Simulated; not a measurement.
# K3Ag: from a guess to a relaxed structure, part 2 of 2

Where does this trial cell of K3Ag go when cell and atoms are let free?

DFT PBE, scalar-relativistic, plane waves, PAW.

## 4. Full relaxation

The end of the coarse run is made exact in the group found at a tolerance of 0.06 Å and reduced to its primitive cell.

The input, input.yaml:

```yaml
crystal:
  lattice:
    - [4.3077829781, 0.0, 0.0]
    - [0.0, 4.3077829781, 0.0]
    - [0.0, 0.0, 11.1652739052]
  atoms:
    - { symbol: K, position: [0.0, 0.0, 0.8316912554] }
    - { symbol: K, position: [0.5, 0.5, 0.5] }
    - { symbol: K, position: [0.0, 0.0, 0.1683087446] }
    - { symbol: Ag, position: [0.5, 0.5, 0.0] }
basis:
  ecutwfc: 420
kpoints:
  mp_grid: { grid: [12, 12, 4] }
hamiltonian:
  xc: pbe
scf:
  occupations: { method: gaussian, width: 0.1 }
output:
  forces: true
  stress: true
  eigenvalues: true
  write_density: true
  write_potential: true
  elf: true
  volumetric_format: npy
relax:
  adjacent_minimum: "off"
  f_tol: 0.01
  max_steps: 80
  cell: { stress_tol: 0.05 }
```

Launch:

```console
$ dft run input.yaml --threads 1 --pin off --max-ram 2048MiB --backend cpu --events-out ev --progress --plain --runs-dir out
```

The program printed:

```text
Warning: RAYON_NUM_THREADS=1 ignored (pool sized by the plan → 1); use --threads N
Engine: dft, aarch64-unknown-linux-gnu
Pseudopotentials: kind: paw
Pseudopotential: K, paw, valence charge 9, recommended cutoff 420 eV (normal), K.paw
Pseudopotential: Ag, paw, valence charge 19, recommended cutoff 420 eV (normal), Ag.paw
Functional definition: PBE
  parameter kappa = 0.804
  parameter beta = 0.06672455060314922
  exchange = pbe_x(kappa = kappa, mu = beta*pi^2/3)
  correlation = pbe_c(beta = beta)
Crystal: 4 atoms, lattice volume = 207.194 Å³
Basis set: ecut = 420 eV, 4013 PW (Γ), exchange–correlation on 60×60×150 points (8 copies of the dense FFT grid, shifted against one another)
Bands: 28, of which v1, the nominal top of the filled ones, is band 23 counted from 1 (22 counted from 0)
Symmetry: 16 space group operations
Space group: P4/mmm (ITA 123), of the structure as read, at distance tolerance 5.9e-5 Å
k-points: 84 of 576
Non-local potential: K, projectors of the file, l = 0: 3, l = 1: 2, l = 2: 2
Non-local potential: Ag, projectors of the file, l = 0: 3, l = 1: 2, l = 2: 2, l = 3: 1
PAW form: soft (Blöchl's): semilocal exchange-correlation on the pseudo side does not see the compensation charge
PAW one-centre angular grid: K, 110 points (default); XC on 64 Gauss nodes
PAW one-centre angular grid: Ag, 590 points (default); XC on 64 Gauss nodes
Initial density: superposition of atomic densities (neutral atoms: chi_scale 0, normalization atom), corrected by the library's trained network
Initial wavefunctions: pseudopotential atomic-orbital guess
Functional: x = pbe(κ = 0.804, μ = 0.2195149727645171), c = pbe(β = 0.06672455060314922)
SCF iter   1: F=—  HF=-12203.758010 eV  |F-HF|=—  |Δ(HF+E_count)|=         —  Δρ=8.05e-4  dr2=5.91e-3  ethr=1.77e-3  ⟨swp⟩=6.8  Hψ=10059  notcnv=0
preconditioner: auto → Kerker (q_TF=auto, 2.123 Å⁻¹)  [metal: Δε(μ)=0.016 eV  Ē_g=4.908 eV  σ=0.100 eV  W_gap=0.09  n_scr=30 (ndim 8)  ℏωp=9.7 eV  f_vac=0.000  D(μ)=2.08/eV (n_scr^D=4)]
SCF iter   2: F=—  HF=-12203.759148 eV  |F-HF|=—  |Δ(HF+E_count)|=   1.14e-3  Δρ=5.03e-4  dr2=3.34e-3  ethr=1.28e-5  ⟨swp⟩=2.0  Hψ=3423  notcnv=0
SCF iter   3: F=—  HF=-12203.759239 eV  |F-HF|=—  |Δ(HF+E_count)|=   9.18e-5  Δρ=4.20e-4  dr2=1.10e-3  ethr=7.26e-6  ⟨swp⟩=1.4  Hψ=2648  notcnv=0
SCF iter   4: F=—  HF=-12203.759058 eV  |F-HF|=—  |Δ(HF+E_count)|=   1.81e-4  Δρ=1.27e-4  dr2=1.46e-4  ethr=2.39e-6  ⟨swp⟩=2.0  Hψ=2770  notcnv=0
SCF iter   5: F=—  HF=-12203.759059 eV  |F-HF|=—  |Δ(HF+E_count)|=   1.05e-6  Δρ=5.48e-5  dr2=1.24e-5  ethr=3.17e-7  ⟨swp⟩=2.0  Hψ=2485  notcnv=0
SCF iter   6: F=—  HF=-12203.758942 eV  |F-HF|=—  |Δ(HF+E_count)|=   1.18e-4  Δρ=1.44e-5  dr2=1.70e-6  ethr=2.69e-8  ⟨swp⟩=2.0  Hψ=2908  notcnv=0
SCF iter   7: F=—  HF=-12203.758941 eV  |F-HF|=—  |Δ(HF+E_count)|=   2.79e-7  Δρ=7.07e-6  dr2=2.52e-7  ethr=3.70e-9  ⟨swp⟩=2.0  Hψ=3409  notcnv=0
SCF iter   8: F=-12203.758941 eV  HF=-12203.758941 eV  |F-HF|=8.63e-9  |Δ(HF+E_count)|=   2.66e-8  Δρ=2.48e-6  dr2=2.92e-8  ethr=2.17e-10  ⟨swp⟩=10.8  Hψ=15217  notcnv=0
SCF 1 converged in 8 iterations: F = -12203.758941 eV  dr2 = 2.92e-8
relax step   1: F+E_penalty+E_count = -12203.75894145 eV  Δ(F+E_penalty+E_count) = +0.000e0 eV  max|allowed force component| = 7.392e-2 eV/Å  Δτ_max = 0.0000 Å  P = +0.179 GPa  Ω = 207.194 Å³  (8 SCF iters, dr2 threshold 1.00e-7 eV, accepted)
Crystal: 4 atoms, lattice volume = 208.032 Å³
Basis set: ecut = 420 eV, 4037 PW (Γ), exchange–correlation on 60×60×150 points (8 copies of the dense FFT grid, shifted against one another)
Initial density: handed on by an earlier stage of this run
Initial wavefunctions: those handed on with the density
iter 1 solved again at ethr=1.38e-6 eV; its pass at ethr=3.10e-3 eV (dr2=6.37e-4 eV) is discarded
SCF iter   1: F=—  HF=-12203.761829 eV  |F-HF|=—  |Δ(HF+E_count)|=         —  Δρ=3.75e-4  dr2=7.13e-4  ethr=1.38e-6  ⟨swp⟩=2.2  Hψ=12029  notcnv=0
preconditioner: auto → Kerker (q_TF=auto, 2.122 Å⁻¹)  [metal: Δε(μ)=0.024 eV  Ē_g=4.902 eV  σ=0.100 eV  W_gap=0.13  n_scr=30 (ndim 8)  ℏωp=9.6 eV  f_vac=0.000  D(μ)=2.04/eV (n_scr^D=4)]
SCF iter   2: F=—  HF=-12203.761707 eV  |F-HF|=—  |Δ(HF+E_count)|=   1.21e-4  Δρ=1.52e-4  dr2=2.57e-4  ethr=1.38e-6  ⟨swp⟩=2.3  Hψ=3618  notcnv=0
SCF iter   3: F=—  HF=-12203.761542 eV  |F-HF|=—  |Δ(HF+E_count)|=   1.65e-4  Δρ=6.39e-5  dr2=9.46e-5  ethr=5.60e-7  ⟨swp⟩=1.2  Hψ=2636  notcnv=0
SCF iter   4: F=—  HF=-12203.761529 eV  |F-HF|=—  |Δ(HF+E_count)|=   1.35e-5  Δρ=3.08e-5  dr2=2.15e-5  ethr=2.06e-7  ⟨swp⟩=1.3  Hψ=2379  notcnv=0
SCF iter   5: F=—  HF=-12203.761526 eV  |F-HF|=—  |Δ(HF+E_count)|=   2.94e-6  Δρ=1.66e-5  dr2=1.40e-6  ethr=4.68e-8  ⟨swp⟩=1.3  Hψ=2389  notcnv=0
SCF iter   6: F=-12203.761525 eV  HF=-12203.761526 eV  |F-HF|=1.11e-8  |Δ(HF+E_count)|=   7.47e-8  Δρ=3.65e-6  dr2=6.04e-8  ethr=7.42e-10  ⟨swp⟩=10.3  Hψ=15314  notcnv=0
SCF 2 converged in 6 iterations: F = -12203.761525 eV  dr2 = 6.04e-8
relax step   2: F+E_penalty+E_count = -12203.76152550 eV  Δ(F+E_penalty+E_count) = -2.584e-3 eV  max|allowed force component| = 4.861e-2 eV/Å  Δτ_max = 0.0130 Å  P = +0.134 GPa  Ω = 208.032 Å³  energy of the carried Pulay correction = -3.518e-5 eV  (6 SCF iters, dr2 threshold 3.42e-7 eV, accepted)
Crystal: 4 atoms, lattice volume = 210.625 Å³
Basis set: ecut = 420 eV, 4085 PW (Γ), exchange–correlation on 60×60×150 points (8 copies of the dense FFT grid, shifted against one another)
iter 1 solved again at ethr=6.34e-6 eV; its pass at ethr=3.10e-3 eV (dr2=2.92e-3 eV) is discarded
SCF iter   1: F=—  HF=-12203.765112 eV  |F-HF|=—  |Δ(HF+E_count)|=         —  Δρ=8.77e-4  dr2=2.81e-3  ethr=6.34e-6  ⟨swp⟩=2.0  Hψ=12910  notcnv=0
preconditioner: auto → Kerker (q_TF=auto, 2.117 Å⁻¹)  [metal: Δε(μ)=0.032 eV  Ē_g=4.889 eV  σ=0.100 eV  W_gap=0.18  n_scr=30 (ndim 8)  ℏωp=9.6 eV  f_vac=0.000  D(μ)=1.99/eV (n_scr^D=4)]
SCF iter   2: F=—  HF=-12203.764471 eV  |F-HF|=—  |Δ(HF+E_count)|=   6.41e-4  Δρ=3.37e-4  dr2=5.56e-4  ethr=6.10e-6  ⟨swp⟩=2.0  Hψ=2856  notcnv=0
SCF iter   3: F=—  HF=-12203.764360 eV  |F-HF|=—  |Δ(HF+E_count)|=   1.11e-4  Δρ=1.39e-4  dr2=2.23e-4  ethr=1.21e-6  ⟨swp⟩=1.2  Hψ=2392  notcnv=0
SCF iter   4: F=—  HF=-12203.764312 eV  |F-HF|=—  |Δ(HF+E_count)|=   4.87e-5  Δρ=6.43e-5  dr2=5.05e-5  ethr=4.84e-7  ⟨swp⟩=2.1  Hψ=3095  notcnv=0
SCF iter   5: F=—  HF=-12203.764137 eV  |F-HF|=—  |Δ(HF+E_count)|=   1.75e-4  Δρ=4.07e-5  dr2=6.06e-6  ethr=1.10e-7  ⟨swp⟩=2.0  Hψ=2814  notcnv=0
SCF iter   6: F=—  HF=-12203.764136 eV  |F-HF|=—  |Δ(HF+E_count)|=   7.43e-7  Δρ=1.36e-5  dr2=4.00e-7  ethr=1.32e-8  ⟨swp⟩=2.0  Hψ=4237  notcnv=0
SCF iter   7: F=-12203.764136 eV  HF=-12203.764136 eV  |F-HF|=5.24e-10  |Δ(HF+E_count)|=   7.34e-8  Δρ=2.43e-6  dr2=2.85e-8  ethr=3.21e-10  ⟨swp⟩=9.6  Hψ=14543  notcnv=0
SCF 3 converged in 7 iterations: F = -12203.764136 eV  dr2 = 2.85e-8
relax step   3: F+E_penalty+E_count = -12203.76413590 eV  Δ(F+E_penalty+E_count) = -2.610e-3 eV  max|allowed force component| = 2.923e-3 eV/Å  Δτ_max = 0.0250 Å  P = +0.023 GPa  Ω = 210.625 Å³  energy of the carried Pulay correction = -1.431e-4 eV  (7 SCF iters, dr2 threshold 1.48e-7 eV, accepted)
Crystal: 4 atoms, lattice volume = 211.257 Å³
Basis set: ecut = 420 eV, 4117 PW (Γ), exchange–correlation on 60×60×150 points (8 copies of the dense FFT grid, shifted against one another)
iter 1 solved again at ethr=4.91e-7 eV; its pass at ethr=3.10e-3 eV (dr2=2.26e-4 eV) is discarded
SCF iter   1: F=—  HF=-12203.764424 eV  |F-HF|=—  |Δ(HF+E_count)|=         —  Δρ=1.63e-4  dr2=2.74e-4  ethr=4.91e-7  ⟨swp⟩=2.0  Hψ=11587  notcnv=0
preconditioner: auto → Kerker (q_TF=auto, 2.116 Å⁻¹)  [metal: Δε(μ)=0.032 eV  Ē_g=4.868 eV  σ=0.100 eV  W_gap=0.18  n_scr=30 (ndim 8)  ℏωp=9.6 eV  f_vac=0.000  D(μ)=1.99/eV (n_scr^D=4)]
SCF iter   2: F=—  HF=-12203.764398 eV  |F-HF|=—  |Δ(HF+E_count)|=   2.64e-5  Δρ=7.52e-5  dr2=1.05e-4  ethr=4.91e-7  ⟨swp⟩=2.0  Hψ=2800  notcnv=0
SCF iter   3: F=—  HF=-12203.764390 eV  |F-HF|=—  |Δ(HF+E_count)|=   8.16e-6  Δρ=3.47e-5  dr2=4.26e-5  ethr=2.28e-7  ⟨swp⟩=1.0  Hψ=2355  notcnv=0
SCF iter   4: F=—  HF=-12203.764347 eV  |F-HF|=—  |Δ(HF+E_count)|=   4.26e-5  Δρ=1.84e-5  dr2=3.36e-6  ethr=9.26e-8  ⟨swp⟩=2.0  Hψ=2691  notcnv=0
SCF iter   5: F=—  HF=-12203.764212 eV  |F-HF|=—  |Δ(HF+E_count)|=   1.35e-4  Δρ=1.43e-5  dr2=4.05e-7  ethr=7.31e-9  ⟨swp⟩=2.0  Hψ=3146  notcnv=0
SCF iter   6: F=—  HF=-12203.764212 eV  |F-HF|=—  |Δ(HF+E_count)|=   8.32e-8  Δρ=3.61e-6  dr2=3.28e-8  ethr=8.80e-10  ⟨swp⟩=2.0  Hψ=4285  notcnv=0
SCF iter   7: F=—  HF=-12203.764212 eV  |F-HF|=—  |Δ(HF+E_count)|=   6.48e-9  Δρ=6.77e-7  dr2=2.48e-9  ethr=7.12e-11  ⟨swp⟩=2.0  Hψ=2946  notcnv=0
SCF iter   8: F=—  HF=-12203.764212 eV  |F-HF|=—  |Δ(HF+E_count)|=  2.71e-10  Δρ=2.32e-7  dr2=2.82e-10  ethr=5.38e-12  ⟨swp⟩=2.7  Hψ=3603  notcnv=0
SCF iter   9: F=-12203.764212 eV  HF=-12203.764212 eV  |F-HF|=3.64e-12  |Δ(HF+E_count)|=  6.37e-11  Δρ=8.84e-8  dr2=3.74e-11  ethr=1.00e-12  ⟨swp⟩=5.8  Hψ=9967  notcnv=0
SCF 4 converged in 9 iterations: F = -12203.764212 eV  dr2 = 3.74e-11
relax step   4: F+E_penalty+E_count = -12203.76421175 eV  Δ(F+E_penalty+E_count) = -7.585e-5 eV  max|allowed force component| = 4.254e-3 eV/Å  Δτ_max = 0.0015 Å  P = +0.007 GPa  Ω = 211.257 Å³  energy of the carried Pulay correction = -1.692e-4 eV  (9 SCF iters, accepted)
Crystal: 4 atoms, lattice volume = 211.961 Å³
Basis set: ecut = 420 eV, 4149 PW (Γ), exchange–correlation on 60×60×150 points (8 copies of the dense FFT grid, shifted against one another)
iter 1 solved again at ethr=1.14e-6 eV; its pass at ethr=3.10e-3 eV (dr2=5.23e-4 eV) is discarded
SCF iter   1: F=—  HF=-12203.764514 eV  |F-HF|=—  |Δ(HF+E_count)|=         —  Δρ=2.06e-4  dr2=5.86e-4  ethr=1.14e-6  ⟨swp⟩=2.0  Hψ=11618  notcnv=0
preconditioner: auto → Kerker (q_TF=auto, 2.115 Å⁻¹)  [metal: Δε(μ)=0.032 eV  Ē_g=4.869 eV  σ=0.100 eV  W_gap=0.18  n_scr=30 (ndim 8)  ℏωp=9.5 eV  f_vac=0.000  D(μ)=1.98/eV (n_scr^D=4)]
SCF iter   2: F=—  HF=-12203.764464 eV  |F-HF|=—  |Δ(HF+E_count)|=   5.04e-5  Δρ=1.04e-4  dr2=2.57e-4  ethr=1.14e-6  ⟨swp⟩=1.6  Hψ=2452  notcnv=0
SCF iter   3: F=—  HF=-12203.764436 eV  |F-HF|=—  |Δ(HF+E_count)|=   2.81e-5  Δρ=7.85e-5  dr2=1.01e-4  ethr=5.59e-7  ⟨swp⟩=1.0  Hψ=2353  notcnv=0
SCF iter   4: F=—  HF=-12203.764422 eV  |F-HF|=—  |Δ(HF+E_count)|=   1.41e-5  Δρ=3.27e-5  dr2=8.36e-6  ethr=2.20e-7  ⟨swp⟩=2.0  Hψ=2846  notcnv=0
SCF iter   5: F=—  HF=-12203.764375 eV  |F-HF|=—  |Δ(HF+E_count)|=   4.64e-5  Δρ=1.35e-5  dr2=7.05e-7  ethr=1.82e-8  ⟨swp⟩=2.0  Hψ=3578  notcnv=0
SCF iter   6: F=—  HF=-12203.764250 eV  |F-HF|=—  |Δ(HF+E_count)|=   1.25e-4  Δρ=3.24e-6  dr2=4.57e-8  ethr=1.53e-9  ⟨swp⟩=2.0  Hψ=3252  notcnv=0
SCF iter   7: F=—  HF=-12203.764250 eV  |F-HF|=—  |Δ(HF+E_count)|=  6.55e-10  Δρ=1.14e-6  dr2=8.40e-9  ethr=9.94e-11  ⟨swp⟩=2.0  Hψ=2572  notcnv=0
SCF iter   8: F=—  HF=-12203.764250 eV  |F-HF|=—  |Δ(HF+E_count)|=  4.11e-10  Δρ=8.43e-7  dr2=2.16e-9  ethr=1.83e-11  ⟨swp⟩=3.0  Hψ=4336  notcnv=0
SCF iter   9: F=—  HF=-12203.764250 eV  |F-HF|=—  |Δ(HF+E_count)|=  1.07e-10  Δρ=2.12e-7  dr2=2.38e-10  ethr=4.70e-12  ⟨swp⟩=2.0  Hψ=2941  notcnv=0
SCF iter  10: F=-12203.764250 eV  HF=-12203.764250 eV  |F-HF|=1.27e-11  |Δ(HF+E_count)|=  3.64e-12  Δρ=9.31e-8  dr2=2.46e-11  ethr=1.00e-12  ⟨swp⟩=6.0  Hψ=9686  notcnv=0
SCF 5 converged in 10 iterations: F = -12203.764250 eV  dr2 = 2.46e-11
relax step   5: F+E_penalty+E_count = -12203.76425016 eV  Δ(F+E_penalty+E_count) = -3.841e-5 eV  max|allowed force component| = 1.948e-3 eV/Å  Δτ_max = 0.0047 Å  P = -0.007 GPa  Ω = 211.961 Å³  energy of the carried Pulay correction = -1.982e-4 eV  (10 SCF iters, accepted)
Basis set: ecut = 420 eV, 4149 PW (Γ), exchange–correlation on 60×60×160 points (8 copies of the dense FFT grid, shifted against one another)
Initial wavefunctions: pseudopotential atomic-orbital guess (no wavefunctions were taken with the density)
iter 1 solved again at ethr=5.22e-8 eV; its pass at ethr=3.10e-3 eV (dr2=2.40e-5 eV) is discarded
SCF iter   1: F=—  HF=-12203.764566 eV  |F-HF|=—  |Δ(HF+E_count)|=         —  Δρ=2.30e-5  dr2=1.70e-7  ethr=5.22e-8  ⟨swp⟩=3.9  Hψ=16845  notcnv=0
preconditioner: auto → Kerker (q_TF=auto, 2.115 Å⁻¹)  [metal: Δε(μ)=0.032 eV  Ē_g=4.852 eV  σ=0.100 eV  W_gap=0.18  n_scr=30 (ndim 8)  ℏωp=9.5 eV  f_vac=0.000  D(μ)=1.98/eV (n_scr^D=4)]
SCF iter   2: F=—  HF=-12203.764433 eV  |F-HF|=—  |Δ(HF+E_count)|=   1.33e-4  Δρ=1.10e-5  dr2=4.61e-8  ethr=3.70e-10  ⟨swp⟩=2.0  Hψ=4282  notcnv=0
SCF iter   3: F=—  HF=-12203.764434 eV  |F-HF|=—  |Δ(HF+E_count)|=   1.47e-6  Δρ=3.82e-6  dr2=4.24e-9  ethr=1.00e-10  ⟨swp⟩=2.0  Hψ=2938  notcnv=0
SCF iter   4: F=—  HF=-12203.764435 eV  |F-HF|=—  |Δ(HF+E_count)|=   1.71e-7  Δρ=1.87e-7  dr2=4.78e-11  ethr=9.23e-12  ⟨swp⟩=2.0  Hψ=4289  notcnv=0
SCF iter   5: F=-12203.764435 eV  HF=-12203.764435 eV  |F-HF|=3.64e-12  |Δ(HF+E_count)|=  7.09e-11  Δρ=4.06e-8  dr2=1.02e-11  ethr=1.00e-12  ⟨swp⟩=6.3  Hψ=10286  notcnv=0
SCF 6 converged in 5 iterations: F = -12203.764435 eV  dr2 = 1.02e-11
relax step   6: F+E_penalty+E_count = -12203.76443452 eV  Δ(F+E_penalty+E_count) = -1.844e-4 eV  max|allowed force component| = 1.955e-3 eV/Å  Δτ_max = 0.0000 Å  P = -0.008 GPa  Ω = 211.961 Å³  stress off target by 1.37e-2 GPa  SCF on the basis re-selected at this cell (its energy is not comparable with the rows above)  (5 SCF iters)
basis re-selected at this cell: Δ(F+E_penalty+E_count) = -1.844e-4 eV, ΔP = -0.001 GPa vs the last step (what re-selecting the basis moved, of the pressure what is left beyond the Pulay correction that the steps carried, after the strain that the cell walked since its last selection, with what the two solves' SCF thresholds leave and, on support functions, any second-order correction that the steps lacked; it is no measure of the basis error at this ecutwfc). The dense FFT grid was sized anew with the basis: this SCF ran on 30×30×80 points, the steps before it on 30×30×75, so part of this shift can come from that change (see relax.cell in the input reference). This SCF's stress stands 1.37e-2 GPa from its target on what of the cell is left free (relax.cell.stress_tol is 5.00e-2 GPa) and its largest allowed force component is 1.96e-3 eV/Å (relax.f_tol is 1.00e-2 eV/Å): within both
SCF converged after 5 iterations
Free energy (F): -12203.764435 eV
Harris-Foulkes:  -12203.764435 eV  (|F-HF|=3.64e-12)
Internal energy: -12203.754541 eV  (E = F + TS)
E sigma→0 (E₀):  -12203.759488 eV
Entropy (-TS):   -0.009894 eV (-2.473 meV/atom)
Fermi energy:    3.353121 eV
--- Per-component energies (eV) ---
  E_band       = -873.937403
  E_kinetic    = 1287.026208
  E_local      = -7630.017272  (includes V_loc(G=0)·N_el)
  E_nonlocal   = 118.870985
  E_hartree    = 3287.785211
  E_xc         = -586.591872
  E_vxc        = -724.353184  (∫ρ·V_xc dr)
  E_paw        = -6248.844807  (= ΣΔE_a)
  E_vpaw       = -501.034858  (= ΣTr[D̂ρ^β])
  E_aug_tail   = 0.000301  (compensation charges beyond the density's cutoff)
  E_ewald      = -2431.983295
  E_smearing   = -0.009894  (= −TS)
  E_closure    = 0.000000  (closes the sum)
  Σ components = -12203.764435   (vs F -12203.764435, Δ=0.00e0)
--- Forces (eV/Å), atoms counted from 1 ---
  atom   1  K      0.00000000     0.00000000     0.00195547
  atom   2  K      0.00000000     0.00000000     0.00000000
  atom   3  K      0.00000000     0.00000000    -0.00195547
  atom   4  Ag     0.00000000     0.00000000     0.00000000
  max |Σ_I F_I| component: 1.02e-19 eV/Å
--- Stress (GPa, compression-positive) ---
       -0.013684       0.000000       0.000000
        0.000000      -0.013684       0.000000
        0.000000       0.000000       0.003494
  P = ⅓ Tr σ = -0.0080 GPa (-0.080 kbar)
--- Band table (eV; the first three rows and the last of 84) ---
  k-point 0: bands = ["-88.3153", "-51.8030", "-51.8030", "-51.7987", "-28.8089", "-28.3837", "-28.3759", "-12.3009", "-12.2546", "-12.2546", "-11.9521", "-11.8387", "-11.8335", "-11.8335", "-11.8225", "-11.8225", "-0.8437", "-0.7705", "-0.6587", "-0.6587", "-0.6431", "0.0820", "1.8475", "2.3124", "5.1263", "5.2710", "6.2886", "7.0474"]
  k-point 1: bands = ["-88.3153", "-51.8030", "-51.8030", "-51.7987", "-28.8089", "-28.3837", "-28.3759", "-12.3010", "-12.2546", "-12.2546", "-11.9513", "-11.8393", "-11.8335", "-11.8335", "-11.8225", "-11.8225", "-0.8437", "-0.7704", "-0.6587", "-0.6587", "-0.6431", "0.1025", "1.5903", "2.7521", "4.3218", "6.0540", "6.3073", "6.8778"]
  k-point 2: bands = ["-88.3153", "-51.8030", "-51.8030", "-51.7987", "-28.8089", "-28.3837", "-28.3759", "-12.3011", "-12.2546", "-12.2546", "-11.9506", "-11.8399", "-11.8335", "-11.8335", "-11.8224", "-11.8224", "-0.8437", "-0.7704", "-0.6587", "-0.6587", "-0.6431", "0.1245", "1.4394", "3.4111", "3.5631", "6.3293", "6.7909", "6.7912"]
  k-point 83: bands = ["-88.3152", "-51.8033", "-51.8033", "-51.7986", "-28.8010", "-28.3755", "-28.3680", "-12.3260", "-12.3260", "-12.2826", "-11.9295", "-11.9086", "-11.9086", "-11.8945", "-11.8945", "-11.8243", "-0.8189", "-0.7380", "-0.7380", "-0.6344", "-0.5157", "2.6252", "4.3528", "4.3528", "4.5823", "4.6198", "5.4502", "5.4502"]
--- Relaxed structure (5 steps of the walk, 5 accepted, 1 SCFs on fresh bases) ---
  F+E_penalty+E_count = -12203.76443452 eV   max|allowed force component| = 1.955e-3 eV/Å   (the final SCF, on the basis selected at the relaxed cell)
  cell:  # Å, volume = 211.9612 Å³
    - [4.323994783469622, 5.257749589047245e-35, 0.0]
    - [5.257749589047245e-35, 4.323994783469622, 0.0]
    - [0.0, 0.0, 11.336685572063178]
  atoms:
    - { symbol: K, position: [-7.98983485636439e-36, 9.223238324628292e-37, 0.8288451211148559] }
    - { symbol: K, position: [0.5, 0.5, 0.5] }
    - { symbol: K, position: [-8.339117254456823e-36, 9.223238324628292e-37, 0.17115487888514427] }
    - { symbol: Ag, position: [0.5, 0.5, 0.0] }
```

It took 2.2 min on 1 thread of Arm Neoverse V2, shared host; peak memory 0.74 GiB.

Relaxation path:

| step | energy from step 1 (eV/cell) | largest force component (eV/Å) | pressure (GPa) | volume (Å³) |
| --- | --- | --- | --- | --- |
| 1 | 0.0000 | 0.0739 | 0.18 | 207.19 |
| 2 | -0.0026 | 0.0486 | 0.13 | 208.03 |
| 3 | -0.0052 | 0.0029 | 0.02 | 210.63 |
| 4 | -0.0053 | 0.0043 | 0.01 | 211.26 |
| 5 | -0.0053 | 0.0019 | -0.01 | 211.96 |
| 6 | -0.0055 | 0.0020 | -0.01 | 211.96 |

Step 1 is the start. Step 6 repeats the geometry before it on a plane-wave basis chosen anew for that cell, so its energy need not be comparable with the rows above.

|  | before | after | change |
| --- | --- | --- | --- |
| a (Å) | 4.308 | 4.324 | +0.4 % |
| b (Å) | 4.308 | 4.324 | +0.4 % |
| c (Å) | 11.165 | 11.337 | +1.5 % |
| volume (Å³/atom) | 51.80 | 52.99 | +2.3 % |
| shortest distance (Å) | 3.579 | 3.621 | +1.2 % |
| space group (0.01 Å) | P4/mmm | P4/mmm | same |

The run keeps the 16 symmetry operations of the start, so it could not have lowered the symmetry.

Density in a lattice plane of the grid's cell (edges 4.32 and 11.34 Å, at 0.500 of the third edge), which holds K and Ag.

Values in e/Å³, 12 rows by 6 columns:
```
 0.03  0.06  0.30  0.99  0.30  0.06
 0.02  0.02  0.03  0.04  0.03  0.02
 0.01  0.01  0.01  0.02  0.01  0.01
 0.02  0.02  0.02  0.02  0.02  0.02
 0.02  0.02  0.17  0.61  0.17  0.02
 0.02  0.05  1.62  4.16  1.62  0.05
 0.02  0.02  0.17  0.61  0.17  0.02
 0.02  0.02  0.02  0.02  0.02  0.02
 0.01  0.01  0.01  0.02  0.01  0.01
 0.02  0.02  0.03  0.04  0.03  0.02
 0.03  0.06  0.30  0.99  0.30  0.06
 0.04  0.12  3.46 21.22  3.46  0.12
```
Columns run along the first of these edges and rows up along the second, over one cell in 6 and 12 even steps from the bottom left corner. Atoms in the plane (fractional): K at (0.50, 0.50), Ag at (0.50, 0.00).

ELF in the same plane.

Values, 12 rows by 6 columns:
```
0.13 0.26 0.25 0.33 0.25 0.26
0.05 0.14 0.30 0.31 0.30 0.14
0.14 0.19 0.26 0.28 0.26 0.19
0.50 0.36 0.10 0.05 0.10 0.36
0.35 0.04 0.40 0.76 0.40 0.04
0.17 0.09 0.87 0.55 0.87 0.09
0.35 0.04 0.40 0.76 0.40 0.04
0.50 0.36 0.10 0.05 0.10 0.36
0.14 0.19 0.26 0.28 0.26 0.19
0.05 0.14 0.30 0.31 0.30 0.14
0.13 0.26 0.25 0.33 0.25 0.26
0.14 0.23 0.48 0.88 0.48 0.23
```
Columns run along the first of these edges and rows up along the second, over one cell in 6 and 12 even steps from the bottom left corner. Atoms in the plane (fractional): K at (0.50, 0.50), Ag at (0.50, 0.00).

Both are smooth fields of the valence electrons: close to the nuclei they are not physical.

## 5. Outcome

What follows sums up all 2 parts. Changes of volume or cell count from the first structure of part 1.

| quantity | value |
| --- | --- |
| symmetry at the end (tolerance 0.05 Å) | space group P4/mmm (No. 123) |
| conventional cell | a = 4.324 Å, b = 4.324 Å, c = 11.337 Å, α = 90.00°, β = 90.00°, γ = 90.00° |
| volume | 52.99 Å³/atom |
| energy over the elements | +0.04 eV/atom |
| gap on the mesh | none (metal) |

What this shows: The space group P4/mmm (No. 123) is kept, and the volume per atom shrinks by 1.9 % from the first guess. The formation energy of this structure is too near zero to say whether it is bound against the elements. No finished test with a distortion of lower symmetry is shown, so the end may be a saddle point.
